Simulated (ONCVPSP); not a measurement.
**Tantalum: generating and testing an ONCV potential**

Do these settings give a usable potential? It is generated, then checked for transferability, scattering, ghosts and hardness.

Method: ONCVPSP 4.0.1, PBE, scalar-relativistic.

### Step 1. Settings

The settings as typed:

| Quantity | Value |
| --- | --- |
| element | tantalum (Ta, Z = 73) |
| type | optimised norm-conserving Vanderbilt (ONCV) |
| frozen core | [Kr] 4d10 4f14 |
| valence charge | 13 |
| reference configuration | 5s2 5p6 5d3 6s2 |
| partial waves | 5s+6s: rc 2.05 bohr, ncon 4, nbas 9, qcut 4.7 1/bohr, 2 projectors; 5p: rc 1.35 bohr, ncon 5, nbas 10, qcut 6.2 1/bohr, 2 projectors, debl 1.2 Ha; 5d: rc 1.35 bohr, ncon 4, nbas 7, qcut 6.4 1/bohr, local |
| local potential | the d channel |
| core correction | Teter function, fcfact 5.25, rcfact 1.2 |

The nodes and maxima of the atom's own shells, from an earlier all-electron run, set the scale for the radii.

All-electron outer shells of the reference configuration (PBE, scalar-relativistic, ld1.x):

```json
{"shell": "5s", "level (eV)": "-73.00", "outermost node (bohr)": "0.54", "outermost maximum (bohr)": "0.98"}
{"shell": "5p", "level (eV)": "-39.40", "outermost node (bohr)": "0.58", "outermost maximum (bohr)": "1.13"}
{"shell": "4f", "level (eV)": "-24.70", "outermost node (bohr)": "–", "outermost maximum (bohr)": "0.44"}
{"shell": "6s", "level (eV)": "-5.44", "outermost node (bohr)": "1.32", "outermost maximum (bohr)": "2.78"}
{"shell": "5d", "level (eV)": "-3.59", "outermost node (bohr)": "0.65", "outermost maximum (bohr)": "1.58"}
{"shell": "6p", "level (eV)": "-1.39", "outermost node (bohr)": "1.60", "outermost maximum (bohr)": "3.89"}
```

### Step 2. The generation run

Ta.dat reads:

```
# ATOM AND REFERENCE CONFIGURATION
# atsym  z   nc   nv     iexc    psfile
  Ta 73.00   10    4        4      upf
#
#   n    l    f
    1    0    2.00
    2    0    2.00
    2    1    6.00
    3    0    2.00
    3    1    6.00
    3    2   10.00
    4    0    2.00
    4    1    6.00
    4    2   10.00
    4    3   14.00
    5    0    2.00
    5    1    6.00
    5    2    3.00
    6    0    2.00
#
# PSEUDOPOTENTIAL AND OPTIMIZATION
# lmax
    2
#
#   l,   rc,      ep,       ncon, nbas, qcut
    0    2.05    0.00    4    9    4.70
    1    1.35    0.00    5   10    6.20
    2    1.35    0.00    4    7    6.40
#
# LOCAL POTENTIAL
# lloc, lpopt,  rc(5),   dvloc0
    2    5    1.35    0.00
#
# VANDERBILT-KLEINMAN-BYLANDER PROJECTORs
# l, nproj, debl
    0    2    1.00
    1    2    1.20
    2    0    3.10
#
# MODEL CORE CHARGE
# icmod, fcfact, rcfact
    3    5.25    1.20
#
# LOG DERIVATIVE ANALYSIS
# epsh1, epsh2, depsh
   -4.00    5.00    0.02
#
# OUTPUT GRID
# rlmax, drl
    6.00    0.01
#
# TEST CONFIGURATIONS
# ncnf
    4
# nvcnf
#   n    l    f
    4
    5    0    2.00
    5    1    6.00
    5    2    3.00
    6    0    1.00
#
    4
    5    0    2.00
    5    1    6.00
    5    2    3.00
    6    0    0.00
#
    4
    5    0    2.00
    5    1    6.00
    5    2    2.00
    6    0    0.00
#
    5
    5    0    2.00
    5    1    6.00
    5    2    2.00
    6    0    2.00
    6    1    1.00
#
```

Launch:

```sh
$ oncvpsp.x < Ta.dat > Ta.out
```

What the program wrote to Ta.out (without the consistency checks and plot data):

```text
ONCVPSP  (Optimized Norm-Conservinng Vanderbilt PSeudopotential)
scalar-relativistic version 4.0.1

#   n    l    f        energy (Ha)
    1    0    2.00    -2.4758805E+03
    2    0    2.00    -4.2537754E+02
    2    1    6.00    -3.7273829E+02
    3    0    2.00    -9.7446992E+01
    3    1    6.00    -8.1793170E+01
    3    2   10.00    -6.3540421E+01
    4    0    2.00    -1.9867990E+01
    4    1    6.00    -1.4734028E+01
    4    2   10.00    -8.1654646E+00
    4    3   14.00    -9.0786717E-01
    5    0    2.00    -2.6828014E+00
    5    1    6.00    -1.4478904E+00
    5    2    3.00    -1.3196212E-01
    6    0    2.00    -2.0000968E-01

Reference configufation results
  iterations    31
  all-electron total energy (Ha)   -1.56045591D+04

Begin loop to  construct optimized pseudo wave functions
and semi-local pseudopoentials for all angular momenta

Calculating optimized projector #   1

 for l=   0

    Fraction of norm inside rc  0.983782
    Optimizing pswf for qcut=   4.69 a_B^-1,  ecut=  11.02 Ha
    Residual kinetic energy error=  3.29D-05 Ha

    Energy error per electron        Cutoff
         Ha          eV             Ha
         0.01000     0.27211        4.65
         0.00100     0.02721        6.14
         0.00010     0.00272        7.61
         0.00001     0.00027       39.03

Calculating optimized projector #   2

 for l=   0

    Fraction of norm inside rc  0.114278
    Optimizing pswf for qcut=   4.69 a_B^-1,  ecut=  11.02 Ha
    Residual kinetic energy error=  1.63D-04 Ha

    Energy error per electron        Cutoff
         Ha          eV             Ha
         0.01000     0.27211        3.74
         0.00100     0.02721        5.62
         0.00010     0.00272       12.74
         0.00001     0.00027       65.27

WARNING wellstate: negative energy specified for n= 6 l=  1
WARNING scattering state with energy  0.25000000
WARNING will be used for the first projector

   Wellstate for l =  1  n =  6
     eigenvalue =   0.2500
     asymptotic potential =   0.7500
     half-point radius =  3.8004

Calculating optimized projector #   1

 for l=   1

    Fraction of norm inside rc  0.604671
    Optimizing pswf for qcut=   6.20 a_B^-1,  ecut=  19.22 Ha
    Residual kinetic energy error=  7.52D-03 Ha

    Energy error per electron        Cutoff
         Ha          eV             Ha
         0.01000     0.27211       17.92
         0.00100     0.02721      103.48
         0.00010     0.00272      177.09
         0.00001     0.00027      195.77

Calculating optimized projector #   2

 for l=   1

    Fraction of norm inside rc  0.075238
    Optimizing pswf for qcut=   6.20 a_B^-1,  ecut=  19.22 Ha
    Residual kinetic energy error=  2.08D-03 Ha

    Energy error per electron        Cutoff
         Ha          eV             Ha
         0.01000     0.27211        7.97
         0.00100     0.02721       22.34
         0.00010     0.00272       92.00
         0.00001     0.00027      217.23

Calculating optimized projector #   1

 for l=   2

    Fraction of norm inside rc  0.185525
    Optimizing pswf for qcut=   6.42 a_B^-1,  ecut=  20.58 Ha
    Residual kinetic energy error=  2.95D-05 Ha

    Energy error per electron        Cutoff
         Ha          eV             Ha
         0.01000     0.27211        9.64
         0.00100     0.02721       12.84
         0.00010     0.00272       16.01
         0.00001     0.00027       36.88

Construct Vanderbilt / Kleinmman-Bylander projectors

B matrix Hermiticity error, ll=   0
   1   2    3.0305E-04

  Orthonormal projector coefficients  3.9689E+00  7.1289E-01

B matrix Hermiticity error, ll=   1
   1   2    2.3024E-04

  Orthonormal projector coefficients  6.2624E+00 -4.2692E+00

Model core correction analysis
  based on d2Exc/dn_idn_j

d2excae - all-electron derivatives

   -2.816575D-02   -2.458185D-02   -9.639102D-03   -1.559118D-03
   -2.458184D-02   -2.492679D-02   -1.349074D-02   -2.633995D-03
   -9.639057D-03   -1.349071D-02   -1.789113D-02   -1.421124D-02
   -1.558968D-03   -2.633579D-03   -1.420894D-02   -2.448621D-02

d2excps - pseudofunction derivatives with no core correction

   -5.686216D-02   -3.276458D-02   -1.101844D-02   -4.030474D-03
   -3.276505D-02   -3.261611D-02   -1.574090D-02   -3.102642D-03
   -1.101838D-02   -1.574099D-02   -1.900282D-02   -1.449580D-02
   -4.032322D-03   -3.102202D-03   -1.449342D-02   -2.490175D-02

rms 2nd derivative error    8.080450E-03

rmatch, rhocmatch    0.9891    8.5302

Teter function model core charge with specified parameters

d2excps - pseudofunction derivatives with core correction

   -3.148135D-02   -2.426419D-02   -9.509094D-03   -2.034042D-03
   -2.426386D-02   -2.840083D-02   -1.502813D-02   -2.549068D-03
   -9.508994D-03   -1.502822D-02   -1.891100D-02   -1.439369D-02
   -2.033895D-03   -2.548602D-03   -1.439131D-02   -2.473092D-02

rms 2nd derivative error    1.361472E-03

Pseudoatom total energy  -58.709056

Diagnostic tests using Vanderbilt-Kleinman-Bylander pseudopotentials
  1 or more projectors used as specified by nproj input data

   l    rcore       rmatch      e in        delta e   norm test  slope test

   0   2.0520621   2.1143672  -2.6828014   0.0000030   1.0001011   1.0000825
   0   2.0520621   2.1143672  -0.2000097   0.0000016   1.0000422   1.0000335

   1   1.3580940   1.3993287  -1.4478904  -0.0000190   1.0001562   1.0001856
   1   1.3580940   1.3993287   0.2500000  -0.0000090   1.0003787   1.0003787

   2   1.3580940   1.3993287  -0.1319621   0.0000155   1.0000282   1.0000397

 Testing for bound ghosts
   n   l    E NL Schr. Eq   E Basis Diag.   E Cutoff

   1   0       -2.682798       -2.682798     83.58
   2   0       -0.200008       -0.182369     83.58

   2   1       -1.447909       -1.447291    270.86

 Testing for highly-localized positive-energy ghosts
       l    <radius>/rc     E Basis Diag.   E Cutoff

Test configuration 0

   n   l     f        eae           eps        diff
   1   0  2.0000-2475.88045401
   2   0  2.0000 -425.37754144
   2   1  6.0000 -372.73829328
   3   0  2.0000  -97.44699169
   3   1  6.0000  -81.79317025
   3   2 10.0000  -63.54042099
   4   0  2.0000  -19.86799041
   4   1  6.0000  -14.73402809
   4   2 10.0000   -8.16546463
   4   3 14.0000   -0.90786717
   5   0  2.0000   -2.68280139   -2.68279842    2.98D-06
   5   1  6.0000   -1.44789044   -1.44790946   -1.90D-05
   5   2  3.0000   -0.13196212   -0.13194663    1.55D-05
   6   0  2.0000   -0.20000968   -0.20000808    1.60D-06

    Total energies and differences
      AE_ref= -1.56045591D+04  AE_tst= -1.56045591D+04  dif=  0.00D+00
      PS_ref= -5.87090563D+01  PS_tst= -5.87090563D+01  dif=  1.49D-13
      PSP excitation error= -1.49D-13

Test configuration 1

   n   l     f        eae           eps        diff
   1   0  2.0000-2476.14704793
   2   0  2.0000 -425.64233993
   2   1  6.0000 -373.00315223
   3   0  2.0000  -97.71189400
   3   1  6.0000  -82.05807631
   3   2 10.0000  -63.80521892
   4   0  2.0000  -20.13295369
   4   1  6.0000  -14.99895064
   4   2 10.0000   -8.43025950
   4   3 14.0000   -1.17255225
   5   0  2.0000   -2.94752401   -2.94982567   -2.30D-03
   5   1  6.0000   -1.71333955   -1.71375514   -4.16D-04
   5   2  3.0000   -0.38537274   -0.38519409    1.79D-04
   6   0  1.0000   -0.42703163   -0.42702450    7.13D-06

    Total energies and differences
      AE_ref= -1.56045591D+04  AE_tst= -1.56042480D+04  dif=  3.11D-01
      PS_ref= -5.87090563D+01  PS_tst= -5.83977534D+01  dif=  3.11D-01
      PSP excitation error= -1.18D-04

Test configuration 2

   n   l     f        eae           eps        diff
   1   0  2.0000-2476.45735862
   2   0  2.0000 -425.95023915
   2   1  6.0000 -373.31114770
   3   0  2.0000  -98.01950689
   3   1  6.0000  -82.36569763
   3   2 10.0000  -64.11275572
   4   0  2.0000  -20.44065925
   4   1  6.0000  -15.30663254
   4   2 10.0000   -8.73780818
   4   3 14.0000   -1.47981005
   5   0  2.0000   -3.25430359   -3.26043071   -6.13D-03
   5   1  6.0000   -2.01955083   -2.02079064   -1.24D-03
   5   2  3.0000   -0.67295661   -0.67243047    5.26D-04

    Total energies and differences
      AE_ref= -1.56045591D+04  AE_tst= -1.56036977D+04  dif=  8.61D-01
      PS_ref= -5.87090563D+01  PS_tst= -5.78474627D+01  dif=  8.62D-01
      PSP excitation error= -1.84D-04

Test configuration 3

   n   l     f        eae           eps        diff
   1   0  2.0000-2476.92228184
   2   0  2.0000 -426.41691841
   2   1  6.0000 -373.77788362
   3   0  2.0000  -98.48297828
   3   1  6.0000  -82.82919025
   3   2 10.0000  -64.57679524
   4   0  2.0000  -20.90400410
   4   1  6.0000  -15.77021391
   4   2 10.0000   -9.20174220
   4   3 14.0000   -1.94273879
   5   0  2.0000   -3.71296860   -3.72314509   -1.02D-02
   5   1  6.0000   -2.46752063   -2.47140429   -3.88D-03
   5   2  2.0000   -1.07045410   -1.07059771   -1.44D-04

    Total energies and differences
      AE_ref= -1.56045591D+04  AE_tst= -1.56028303D+04  dif=  1.73D+00
      PS_ref= -5.87090563D+01  PS_tst= -5.69801868D+01  dif=  1.73D+00
      PSP excitation error= -3.90D-05

Test configuration 4

   n   l     f        eae           eps        diff
   1   0  2.0000-2476.01520464
   2   0  2.0000 -425.51541579
   2   1  6.0000 -372.87605602
   3   0  2.0000  -97.58357377
   3   1  6.0000  -81.92974949
   3   2 10.0000  -63.67736385
   4   0  2.0000  -20.00470450
   4   1  6.0000  -14.87091612
   4   2 10.0000   -8.30269162
   4   3 14.0000   -1.04488195
   5   0  2.0000   -2.81861024   -2.81903644   -4.26D-04
   5   1  6.0000   -1.57719725   -1.57828219   -1.08D-03
   5   2  2.0000   -0.22636787   -0.22664334   -2.75D-04
   6   0  2.0000   -0.25779321   -0.25770264    9.06D-05
   6   1  1.0000   -0.08626110   -0.08631491   -5.38D-05

    Total energies and differences
      AE_ref= -1.56045591D+04  AE_tst= -1.56044494D+04  dif=  1.10D-01
      PS_ref= -5.87090563D+01  PS_tst= -5.85993381D+01  dif=  1.10D-01
      PSP excitation error=  1.56D-05
```

Run time: 6.7 s. Hardware: 1 thread of Intel Xeon 6975P-C, shared host.

The projector energies used in the p channel were -1.448, 0.250 Ha; the program set a typed value aside.

Partial waves on a coarse radial grid (AE all-electron, PS pseudo):

```csv
r (bohr),5s AE,5s PS
0.103,0.1541,0.1816
0.205,0.1935,0.3548
0.308,-0.4926,0.5163
0.410,-0.5547,0.6572
0.513,-0.1465,0.7754
0.615,0.3515,0.8655
0.718,0.7536,0.9278
0.820,1.0013,0.9609
0.923,1.1156,0.9668
1.025,1.1281,0.9474
1.128,1.0744,0.9059
1.230,0.9831,0.8474
1.332,0.8741,0.7765
1.435,0.7597,0.6973
1.538,0.6495,0.6147
1.640,0.5492,0.5329
1.743,0.4589,0.4532
1.845,0.3811,0.3798
1.948,0.3139,0.3138
2.050,0.2576,0.2576
2.153,0.2101,0.2101
2.255,0.1711,0.1711
2.358,0.1387,0.1386
2.460,0.1123,0.1123
2.562,0.0907,0.0907
2.665,0.0730,0.0730
```

Densities times 4π (e/bohr³); a dash where the program caps the true core:

```csv
r (bohr),pseudo valence,true core,model core
0.103,6.956,–,43.73
0.308,7.352,–,36.15
0.513,7.986,–,24.53
0.718,8.735,–,13.45
0.923,8.539,13.19,5.786
1.128,6.992,3.646,1.85
1.332,4.487,1.189,0.397
1.538,2.601,0.4274,0.04147
1.743,1.496,0.1652,0.0002679
1.948,0.8994,0.06711,0.0009229
2.153,0.5791,0.02829,0.0003764
2.358,0.3988,0.01231,1.255e-06
2.562,0.2891,0.005519,4.113e-05
```

### Step 3. Transferability, from the output's test configurations

Excitation and ionisation energies from 5s2 5p6 5d3 6s2, with the error of the potential.

```tsv
valence configuration	charge	ΔE all-electron (eV)	error AE − PS (meV)
5s2 5p6 5d3 6s1	+1	8.468	-3.2
5s2 5p6 5d3 6s0	+2	23.440	-5.0
5s2 5p6 5d2 6s0	+3	47.044	-1.1
5s2 5p6 5d2 6s2 6p1	0	2.986	+0.4
```

### Step 4. Scattering by logarithmic derivatives

Taken from the files of the generation run. The phase is arctan(r·R′/R) of the radial function R, unwrapped, with energies in Ha. A pole is an energy at which the radial function vanishes at the test radius. The pseudo phase is shifted by a multiple of π to meet the all-electron one at the reference energy. Levels narrower than the energy grid can be missing from the poles. The last column is the largest difference on the grid between −0.5 and +0.5 Ha.

| channel | radius (bohr) | reference (Ha) | poles AE | poles PS | window around the reference with phases within 0.05 rad (Ha) | largest difference near zero (rad) |
| --- | --- | --- | --- | --- | --- | --- |
| s | 2.08 | -0.20 | -2.56, 3.34 | -2.56, 3.41 | the whole range | 0.002 |
| p | 1.37 | -1.45 | 1.52 | 1.52 | the whole range | 0.000 |
| d | 1.37 | -0.13 | 4.66 | 4.30 | the whole range | 0.001 |

Phases (rad) along the scan:

```csv
E (Ha),s AE,s PS,d AE,d PS
-3.98,1.298,1.299,1.173,1.163
-3.50,1.231,1.232,1.127,1.117
-3.02,0.912,0.915,1.066,1.056
-2.54,-1.590,-1.589,0.983,0.972
-2.06,-1.785,-1.784,0.861,0.851
-1.58,-1.885,-1.884,0.673,0.664
-1.10,-2.006,-2.006,0.375,0.369
-0.62,-2.225,-2.225,-0.055,-0.058
-0.14,-2.750,-2.750,-0.514,-0.514
0.34,-3.686,-3.684,-0.856,-0.858
0.82,-4.217,-4.214,-1.075,-1.079
1.30,-4.434,-4.431,-1.216,-1.221
1.78,-4.545,-4.541,-1.312,-1.319
2.26,-4.614,-4.610,-1.381,-1.391
2.74,-4.664,-4.659,-1.434,-1.446
3.22,-4.703,-4.698,-1.477,-1.490
3.70,-4.739,-4.733,-1.512,-1.529
4.18,-4.774,-4.769,-1.543,-1.563
4.66,-4.813,-4.814,-1.571,-1.595
```

### Step 5. Plane-wave cutoff and ghosts

From the same output: the cutoffs (Ha) at which the residual kinetic energy of the hardest occupied pseudo-wave falls to 1 and 0.1 mHa per electron are 103 Ha and 177 Ha.

The program's own ghost test: no bound ghost flagged; no localised positive-energy state flagged.

Cutoff (Ha) at which the first wave of each channel reaches a given error (Ha per electron):

```csv
error,s,p,d
1.0e-02,4.6,17.9,9.6
3.2e-03,5.3,35.4,11.3
1.0e-03,6.1,103.5,12.8
3.2e-04,6.9,162.3,14.2
1.0e-04,7.6,177.1,16.0
3.2e-05,11.7,187.5,18.1
1.0e-05,39.0,195.8,36.9
```

### Step 6. Outcome

| quantity | value |
| --- | --- |
| cutoffs for 1 and 0.1 mHa per electron, occupied waves | 103 Ha and 177 Ha |
| bound ghosts | none found |
| GHOST(+) flags | none at low energy |
| largest test error (AE − PS) | -5.0 meV, for 5s2 5p6 5d3 6s0 |
| largest phase difference near zero energy, channels read | 0.002 rad |
| rms error of d²Exc/dn², without and with the model core | 8.08 and 1.36 mHa |
| projector energies reset by the program | p: -1.448, 0.250 Ha |

What this shows: By total energies transferability is good: the largest error is 5.0 meV on 23.4 eV, for 5s2 5p6 5d3 6s0. It counts as very hard, with 103 Ha needed at the looser tolerance. The 5p wave sets it; 5d needs 13 Ha. The program's ghost test flags no bound state. Near zero energy the phases of the channels with partial waves agree within 0.002 rad. Note that the frozen 4f shell (-25 eV) lies no deeper than the valence 5s shell (-73 eV). All of this concerns the isolated atom, not yet a solid.
